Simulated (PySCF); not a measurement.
**One shape, several levels: SiCl3 (SMILES Cl[Si](Cl)Cl)**

Wanted: a comparison of 6 runs (UB2PLYP/STO-6G, UB3LYP/STO-6G, UM06-2X/STO-6G, UPBE/STO-6G, UCCSDT/STO-6G, UCISD/STO-6G) of SiCl3. Input form: a Python script.

The calculation is run with PySCF 2.14.0.

7 further runs of the same task are left out: 3 that didn't finish, 4 set aside as unsound or not needed.

### Step 1. The structure to begin with

SiCl3 has 4 atoms, charge 0, and is taken as a doublet. SMILES: `Cl[Si](Cl)Cl`. One bond was lengthened or shortened from a relaxed shape.

Bond lengths: Cl1–Si2 2.043 Å, Si2–Cl3 2.451 Å, Si2–Cl4 2.043 Å. Angles: Cl1–Si2–Cl3 109.4°, Cl1–Si2–Cl4 109.4°, Cl3–Si2–Cl4 109.5°.

### Step 2. The energy at UB2PLYP/STO-6G (run 1)

run.py

```python
from pyscf import gto, dft, mp

mol = gto.M(
    atom='Cl -1.840541 -0.332943 1.048421; Si -0.199641 0.648057 0.328921; Cl 1.694700 -0.903800 0.219000; Cl -0.601741 1.364557 -1.541379',
    max_memory=1860,
    spin=1,
    basis='sto-6g',
    charge=0,
    verbose=4,
)

mf = dft.UKS(mol)
mf.xc = '0.53*HF + 0.47*B88, 0.73*LYP'
mf.grids.level = 5
mf.conv_tol = 1e-10
mf.kernel()
if not mf.converged:
    mf = mf.newton().run(mf.mo_coeff, mf.mo_occ)

pt = mp.MP2(mf, frozen=20).run()
e_final = mf.e_tot + 0.27 * pt.e_corr
print('PT2 part  %.8f' % (0.27 * pt.e_corr))
print('E = %.10f Eh' % e_final)
```

The run is started by

```
$ OMP_NUM_THREADS=1 python run.py
```

The program printed:

```text
PySCF version 2.14.0

[... 55 lines left out ...]
WARN: HOMO -0.229883495771515 >= LUMO -0.229883495771514
[... 54 lines left out ...]
converged SCF energy = -1663.68979086258  <S^2> = 0.76286623  2S+1 = 2.0128251
[... 1 line left out ...]
******** <class 'pyscf.mp.ump2.UMP2'> ********
nocc = (np.int64(13), np.int64(12)), nmo = (16, 16)
frozen orbitals 20
E(UMP2) = -1663.754563865  E_corr = -0.0647730024187046
E(SCS-UMP2) = -1663.75722302222  E_corr = -0.0674321596353968
E_corr(same-spin) = -0.0118793576158255
E_corr(oppo-spin) = -0.0528936448028792
PT2 part  -0.01748871
E = -1663.7072795732 Eh
```

It took 12 s on 1 thread of Arm Neoverse V2, shared host; peak memory 0.28 GiB.

### Step 3. A single-point energy at UB3LYP/STO-6G (run 2)

run.py

```python
from pyscf import gto, dft

mol = gto.M(
    atom='''
Cl    -1.840541    -0.332943     1.048421
Si    -0.199641     0.648057     0.328921
Cl     1.694700    -0.903800     0.219000
Cl    -0.601741     1.364557    -1.541379
''',
    verbose=3,
    basis='sto-6g',
    charge=0,
    spin=1,
    max_memory=1860,
)

calc0 = dft.UKS(mol)
calc0.xc = 'b3lyp'
calc0.grids.level = 5
calc0.conv_tol = 1e-10
calc0.kernel()
if not calc0.converged:
    calc0 = calc0.newton().run(calc0.mo_coeff, calc0.mo_occ)

e_tot = calc0.e_tot
print('Final energy', e_tot)
```

The run is started by

```
$ OMP_NUM_THREADS=1 python run.py
```

The program printed:

```text
WARN: HOMO -0.240391977698844 >= LUMO -0.240391977698845

converged SCF energy = -1664.34742526018  <S^2> = 0.75474163  2S+1 = 2.004736
Final energy -1664.3474252601773
```

Run time: 11 s. Hardware: 1 thread of Arm Neoverse V2, shared host; peak memory 0.28 GiB.

Runs 3 to 5 aren't shown in full; the table further down has their settings and results.

### Step 4. The energy at UCISD/STO-6G (run 6)

run.py

```python
from pyscf import gto, scf, ci

system = gto.M(
    atom='''
Cl    -3.478118    -0.629171     1.981229
Si    -0.377267     1.224650     0.621571
Cl     3.202519    -1.707934     0.413850
Cl    -1.137126     2.578639    -2.912784
''',
    max_memory=1860,
    verbose=3,
    basis='sto-6g',
    unit='bohr',
    charge=0,
    spin=1,
)

myscf = scf.UHF(system)
myscf.conv_tol = 1e-10
myscf.kernel()
if not myscf.converged:
    myscf = myscf.newton().run(myscf.mo_coeff, myscf.mo_occ)

cisd = ci.CISD(myscf, frozen=20)
cisd.kernel()
e_final = cisd.e_tot
print(f'total energy: {e_final:.8f} hartree')
```

The run is started by

```
$ OMP_NUM_THREADS=1 python run.py
```

The program printed:

```text
converged SCF energy = -1661.93324896326  <S^2> = 0.78255704  2S+1 = 2.0322963
E(UCISD) = -1661.989094422164  E_corr = -0.05584545890585399
total energy: -1661.98909442 hartree
```

Wall time 1.6 s (1 thread of Arm Neoverse V2, shared host); peak memory 0.11 GiB.

### Step 5. All runs side by side

```csv
run,level,frozen core orbitals,integration grid,energy (Eh),dipole moment (D) of the reference,HOMO energy (eV),LUMO energy (eV),wall time
1,UB2PLYP/STO-6G,20,5,-1663.707280,2.73,-7.12,-1.52,12 s
2,UB3LYP/STO-6G,–,5,-1664.347425,2.48,-5.66,-3.09,11 s
3,UM06-2X/STO-6G,–,5,-1664.235665,2.70,-7.09,-2.13,18 s
4,UPBE/STO-6G,–,5,-1663.604309,2.34,-4.58,-3.59,11 s
5,UCCSDT/STO-6G,20,–,-1661.993434,3.04,-9.18,1.12,4.2 s
6,UCISD/STO-6G,20,–,-1661.989094,3.04,-9.18,1.12,1.6 s
```

### Step 6. What came out

| quantity | value |
| --- | --- |
| run 6: total energy | -1661.98909 Eh |
| run 6: dipole moment (Hartree–Fock density) | 3.04 D |
| run 6: HOMO energy (Hartree–Fock orbitals) (highest over α and β) | -9.18 eV |
| run 6: LUMO energy (Hartree–Fock orbitals) (lowest over α and β) | 1.12 eV |
| run 6: correlation energy (20 core orbitals frozen) | -55.8 mEh |
| run 6: ⟨S²⟩ of the reference determinant | 0.783 |

Over runs 1, 2, 3, 4 the dipole moment (its size) runs from 2.34 D (UPBE/STO-6G) to 2.73 D (UB2PLYP/STO-6G). A double hybrid's value is that of its SCF part. Totals of different functionals can't be ranked against each other. In runs 1, 2, 3, 4, 5, 6 the basis is minimal, so the values are rough. All runs together took 59 s, the longest 18 s.
